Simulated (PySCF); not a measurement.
# C3H10BPSi: NMR shifts at several levels of theory, part 2 of 2

PySCF 2.14.0. Atoms count from 0. Earlier steps stand in the parts before.

**6. Nuclear shieldings: CAM-B3LYP/pcSseg-1**

Job settings and geometry (Å):

```
{"job": {"kind": "nmr", "xc": "CAM-B3LYP", "basis": "pcSseg-1", "pop": false}, "charge": 0, "multiplicity": 1}
B      2.536872     0.263984     1.091976
P      1.772947     1.384087    -0.163468
Si     0.196494     0.214054    -1.265151
C     -1.182806    -0.100854    -0.034322
C     -1.478576    -1.366417     0.295938
C     -1.891969     1.081441     0.559286
H      1.805557    -0.438119     1.747888
H      3.715693     0.334779     1.338485
H      2.769965     1.703602    -1.121183
H     -0.254564     1.085313    -2.394478
H      0.701300    -1.077167    -1.820550
H     -0.947452    -2.220138    -0.136379
H     -2.270537    -1.598167     1.019079
H     -2.678144     0.771359     1.264517
H     -1.184761     1.736236     1.095090
H     -2.356932     1.702328    -0.224462
```

Level: GIAO CAM-B3LYP/pcSseg-1 NMR shielding, non-relativistic, gas phase.

Output:

```text
coarse grid: 13792 points
cycle   1  E = -775.8070884239  dE =  3.009e-01  |g| = 2.893e-01  |ddm| = 3.431e+00
cycle   2  E = -775.8234478115  dE = -1.636e-02  |g| = 2.103e-01  |ddm| = 5.120e-01
cycle   3  E = -775.8350343857  dE = -1.159e-02  |g| = 3.362e-02  |ddm| = 2.324e-01
cycle   4  E = -775.8353837182  dE = -3.493e-04  |g| = 1.144e-02  |ddm| = 5.172e-02
cycle   5  E = -775.8354165418  dE = -3.282e-05  |g| = 4.372e-03  |ddm| = 1.521e-02
cycle   6  E = -775.8354211775  dE = -4.636e-06  |g| = 1.290e-03  |ddm| = 4.708e-03
final grid: 122408 points
cycle   7  E = -775.8767617973  dE = -1.690e-05  |g| = 3.251e-03  |ddm| = 1.162e-02
cycle   8  E = -775.8767623622  dE = -5.650e-07  |g| = 2.921e-03  |ddm| = 4.791e-03
cycle   9  E = -775.8767644565  dE = -2.094e-06  |g| = 3.255e-04  |ddm| = 2.262e-03
cycle  10  E = -775.8767644786  dE = -2.210e-08  |g| = 1.478e-04  |ddm| = 4.041e-04
cycle  11  E = -775.8767644844  dE = -5.754e-09  |g| = 3.099e-05  |ddm| = 1.622e-04
cycle  12  E = -775.8767644847  dE = -2.710e-10  |g| = 6.160e-06  |ddm| = 3.904e-05
converged SCF energy = -775.8767644847

GIAO shielding tensors (ppm)
atom      isotropic    diamagn.    paramagn.     s11        s22        s33       span
  0 B       10.285     197.225    -186.940   -100.680    -10.653    142.188    242.868
  1 P      447.025     971.223    -524.198    287.152    472.464    581.459    294.307
  2 Si     386.731     881.806    -495.075    339.932    380.544    439.716     99.784
  3 C       31.263     263.973    -232.710    -89.820     10.433    173.176    262.996
  4 C       39.496     253.331    -213.835    -84.249     64.389    138.349    222.598
  5 C      157.789     245.254     -87.464    144.032    147.013    182.323     38.291
  6 H       23.298      31.149      -7.850     14.315     26.351     29.229     14.913
  7 H       22.986      28.709      -5.724     14.971     26.473     27.513     12.542
  8 H       27.983      30.113      -2.130     23.474     25.555     34.920     11.447
  9 H       26.747      29.696      -2.949     23.966     24.853     31.421      7.454
 10 H       26.689      30.800      -4.111     23.289     25.309     31.469      8.180
 11 H       25.407      32.161      -6.754     21.882     24.275     30.064      8.182
 12 H       25.224      30.508      -5.284     21.571     24.734     29.368      7.797
 13 H       29.387      29.063       0.324     25.726     27.855     34.581      8.855
 14 H       28.925      30.160      -1.235     24.244     29.432     33.099      8.855
 15 H       29.328      28.205       1.123     25.427     27.856     34.702      9.275
```

Wall time 38 s (1 thread, shared host).

Key values: δ C3 151.2, C4 142.9, C5 24.7, B0 89.1, H6 8.19, H12 6.10 ppm (means over like atoms).

**7. NMR shieldings: wB97X-D/pcSseg-1**

The job, as its differences from that of step 6:

```diff
@@ -1,2 +1,2 @@
-{"job": {"kind": "nmr", "xc": "CAM-B3LYP", "basis": "pcSseg-1", "pop": false}, "charge": 0, "multiplicity": 1}
+{"job": {"kind": "nmr", "xc": "wB97X-D", "basis": "pcSseg-1", "pop": false}, "charge": 0, "multiplicity": 1}
 B      2.536872     0.263984     1.091976
```

With the program's defaults for keys left out, this is: GIAO wB97X-D/pcSseg-1 NMR shielding, non-relativistic, gas phase.

Output:

```text
coarse grid: 13792 points
cycle   1  E = -775.8379943548  dE =  3.296e-01  |g| = 2.631e-01  |ddm| = 3.421e+00
cycle   2  E = -775.8571977513  dE = -1.920e-02  |g| = 1.520e-01  |ddm| = 4.578e-01
cycle   3  E = -775.8632082035  dE = -6.010e-03  |g| = 3.351e-02  |ddm| = 1.796e-01
cycle   4  E = -775.8635903759  dE = -3.822e-04  |g| = 8.405e-03  |ddm| = 5.682e-02
cycle   5  E = -775.8636124116  dE = -2.204e-05  |g| = 4.024e-03  |ddm| = 1.511e-02
cycle   6  E = -775.8636169649  dE = -4.553e-06  |g| = 1.038e-03  |ddm| = 5.291e-03
final grid: 122408 points
cycle   7  E = -775.9042685900  dE = -1.952e-04  |g| = 4.867e-03  |ddm| = 3.608e-02
cycle   8  E = -775.9042742468  dE = -5.657e-06  |g| = 2.597e-03  |ddm| = 9.747e-03
cycle   9  E = -775.9042759869  dE = -1.740e-06  |g| = 6.259e-04  |ddm| = 3.157e-03
cycle  10  E = -775.9042761474  dE = -1.605e-07  |g| = 1.787e-04  |ddm| = 1.180e-03
cycle  11  E = -775.9042761627  dE = -1.532e-08  |g| = 6.025e-05  |ddm| = 3.678e-04
cycle  12  E = -775.9042761655  dE = -2.790e-09  |g| = 3.501e-05  |ddm| = 1.471e-04
cycle  13  E = -775.9042761663  dE = -7.851e-10  |g| = 1.225e-05  |ddm| = 7.401e-05
converged SCF energy = -775.9042761663

GIAO shielding tensors (ppm)
atom      isotropic    diamagn.    paramagn.     s11        s22        s33       span
  0 B       19.870     197.221    -177.352    -84.355     -0.187    144.150    228.505
  1 P      469.145     971.432    -502.288    323.042    486.707    597.685    274.643
  2 Si     396.216     881.919    -485.703    350.505    390.253    447.891     97.386
  3 C       37.210     264.698    -227.488    -80.432     17.014    175.047    255.479
  4 C       42.421     253.857    -211.436    -79.092     66.026    140.329    219.421
  5 C      159.440     245.883     -86.443    146.181    149.001    183.138     36.956
  6 H       23.464      30.947      -7.483     14.803     26.362     29.228     14.425
  7 H       23.129      28.790      -5.661     15.411     26.472     27.504     12.093
  8 H       28.048      30.236      -2.189     23.417     25.468     35.259     11.842
  9 H       26.720      29.679      -2.959     23.884     24.805     31.471      7.587
 10 H       26.692      30.726      -4.034     23.242     25.297     31.538      8.296
 11 H       25.390      32.088      -6.698     21.787     24.295     30.087      8.299
 12 H       25.208      30.593      -5.384     21.485     24.744     29.397      7.912
 13 H       29.421      29.162       0.259     25.716     27.813     34.732      9.016
 14 H       28.971      30.130      -1.159     24.243     29.494     33.176      8.933
 15 H       29.377      28.301       1.076     25.439     27.876     34.815      9.376
```

It took 37 s on 1 thread, shared host.

Key values: δ C3 147.3, C4 142.1, C5 25.1, B0 81.7, H6 8.08, H12 6.17 ppm (means over like atoms).

**8. NMR shieldings: LC-wPBE/pcSseg-1**

The job, as its differences from that of step 7:

```diff
@@ -1,2 +1,2 @@
-{"job": {"kind": "nmr", "xc": "wB97X-D", "basis": "pcSseg-1", "pop": false}, "charge": 0, "multiplicity": 1}
+{"job": {"kind": "nmr", "xc": "LC-wPBE", "basis": "pcSseg-1", "pop": false}, "charge": 0, "multiplicity": 1}
 B      2.536872     0.263984     1.091976
```

Level: GIAO LC-wPBE/pcSseg-1 NMR shielding, non-relativistic, gas phase.

Output:

```text
coarse grid: 13792 points
cycle   1  E = -775.5784139845  dE =  4.073e-01  |g| = 2.752e-01  |ddm| = 3.409e+00
cycle   2  E = -775.6071389286  dE = -2.872e-02  |g| = 1.099e-01  |ddm| = 4.698e-01
cycle   3  E = -775.6104254608  dE = -3.287e-03  |g| = 4.009e-02  |ddm| = 1.665e-01
cycle   4  E = -775.6109574345  dE = -5.320e-04  |g| = 7.792e-03  |ddm| = 6.625e-02
cycle   5  E = -775.6109826824  dE = -2.525e-05  |g| = 3.162e-03  |ddm| = 1.660e-02
cycle   6  E = -775.6109847288  dE = -2.046e-06  |g| = 1.350e-03  |ddm| = 5.665e-03
final grid: 122408 points
cycle   7  E = -775.6603809816  dE = -4.506e-05  |g| = 6.259e-03  |ddm| = 2.606e-02
cycle   8  E = -775.6603840505  dE = -3.069e-06  |g| = 3.710e-03  |ddm| = 6.786e-03
cycle   9  E = -775.6603865199  dE = -2.469e-06  |g| = 5.524e-04  |ddm| = 2.962e-03
cycle  10  E = -775.6603865851  dE = -6.518e-08  |g| = 1.933e-04  |ddm| = 6.243e-04
cycle  11  E = -775.6603865972  dE = -1.212e-08  |g| = 5.936e-05  |ddm| = 3.100e-04
cycle  12  E = -775.6603865985  dE = -1.312e-09  |g| = 1.056e-05  |ddm| = 1.105e-04
cycle  13  E = -775.6603865987  dE = -1.301e-10  |g| = 3.543e-06  |ddm| = 5.083e-05
converged SCF energy = -775.6603865987

GIAO shielding tensors (ppm)
atom      isotropic    diamagn.    paramagn.     s11        s22        s33       span
  0 B       10.665     197.110    -186.445   -102.567    -13.008    147.570    250.137
  1 P      478.425     971.228    -492.803    316.921    501.313    617.040    300.120
  2 Si     402.824     881.800    -478.976    355.754    397.870    454.848     99.094
  3 C       38.717     265.361    -226.643    -86.185     20.613    181.725    267.910
  4 C       41.778     253.428    -211.650    -86.391     65.142    146.583    232.974
  5 C      164.763     245.176     -80.413    152.032    154.789    187.468     35.436
  6 H       23.044      30.638      -7.594     13.723     26.154     29.255     15.532
  7 H       22.693      28.600      -5.907     14.430     26.279     27.370     12.939
  8 H       27.938      30.287      -2.350     23.243     25.338     35.232     11.989
  9 H       26.765      29.577      -2.812     23.908     24.779     31.609      7.701
 10 H       26.764      30.562      -3.798     23.261     25.339     31.692      8.431
 11 H       25.220      31.881      -6.661     21.436     24.132     30.093      8.658
 12 H       25.056      30.507      -5.451     21.185     24.511     29.471      8.287
 13 H       29.363      29.106       0.257     25.379     27.721     34.989      9.610
 14 H       28.973      29.796      -0.823     24.104     29.406     33.408      9.303
 15 H       29.368      28.203       1.165     25.266     27.814     35.026      9.760
```

Run time: 50 s. Hardware: 1 thread, shared host.

In short: δ C3 149.8, C4 146.8, C5 23.8, B0 90.5, H6 8.46, H12 6.27 ppm (means over like atoms).

**9. Comparing the runs: NMR shifts**

Shifts (ppm) of some atoms, chosen among heavy atoms and hydrogens apart, means over like atoms, with basis size and wall time:

```csv
run,C3,C4,H6,H8,B0,P1,Si2,functions,time
WP04/pcSseg-1,147.4,138.0,7.18,2.79,80.6,-127.0,-36.7,166,28 s
B97-2/pcSseg-1,143.7,137.7,8.01,3.44,79.0,-147.7,-41.7,166,27 s
BHandHLYP/pcSseg-1,149.3,141.7,7.95,3.18,85.8,-147.9,-40.9,166,27 s
CAM-B3LYP/pcSseg-1,151.2,142.9,8.19,3.34,89.1,-147.9,-43.3,166,38 s
wB97X-D/pcSseg-1,147.3,142.1,8.08,3.33,81.7,-162.0,-43.3,166,37 s
LC-wPBE/pcSseg-1,149.8,146.8,8.46,3.39,90.5,-170.4,-44.3,166,50 s
```

**10. What came out**

The summary covers parts 1 to 2.

```
                                                              quantity                                   value
                                                           point group                                      C1
                                  rotational constants (main isotopes)                    3.32, 1.30, 1.27 GHz
                                13C shifts against TMS (WP04/pcSseg-1)                  147.4, 138.0, 26.1 ppm
1H shifts against TMS (WP04/pcSseg-1, means over atoms taken as alike)  7.18, 5.79, 5.68, 4.09, 2.79, 2.03 ppm
                           11B shifts against BF3·OEt2 (WP04/pcSseg-1)                                80.6 ppm
                              31P shifts against H3PO4 (WP04/pcSseg-1)                              -127.0 ppm
                               29Si shifts against TMS (WP04/pcSseg-1)                               -36.7 ppm
                                              range of the shift of P1                    -170.4 to -127.0 ppm
```

What this shows: Single values in the summary come from the first run of each kind that ended normally (WP04/pcSseg-1), which need not be the best level. Over 9 steps the energy fell by 0.158 eV; of the close pairs, P1–H8 changed most, 1.378 to 1.419 Å. No frequency check was run at this level, so the end point may be a saddle. The most deshielded carbon is C3 (fully substituted alkene carbon), at 147.4 ppm: as expected for a trigonal carbon in a double bond. At WP04/pcSseg-1: The widest tensor belongs to C3: span 248 ppm, with a paramagnetic part of -240 ppm. Across the 6 runs the shift of P1 moves most, between -170.4 (LC-wPBE/pcSseg-1) and -127.0 ppm (WP04/pcSseg-1).
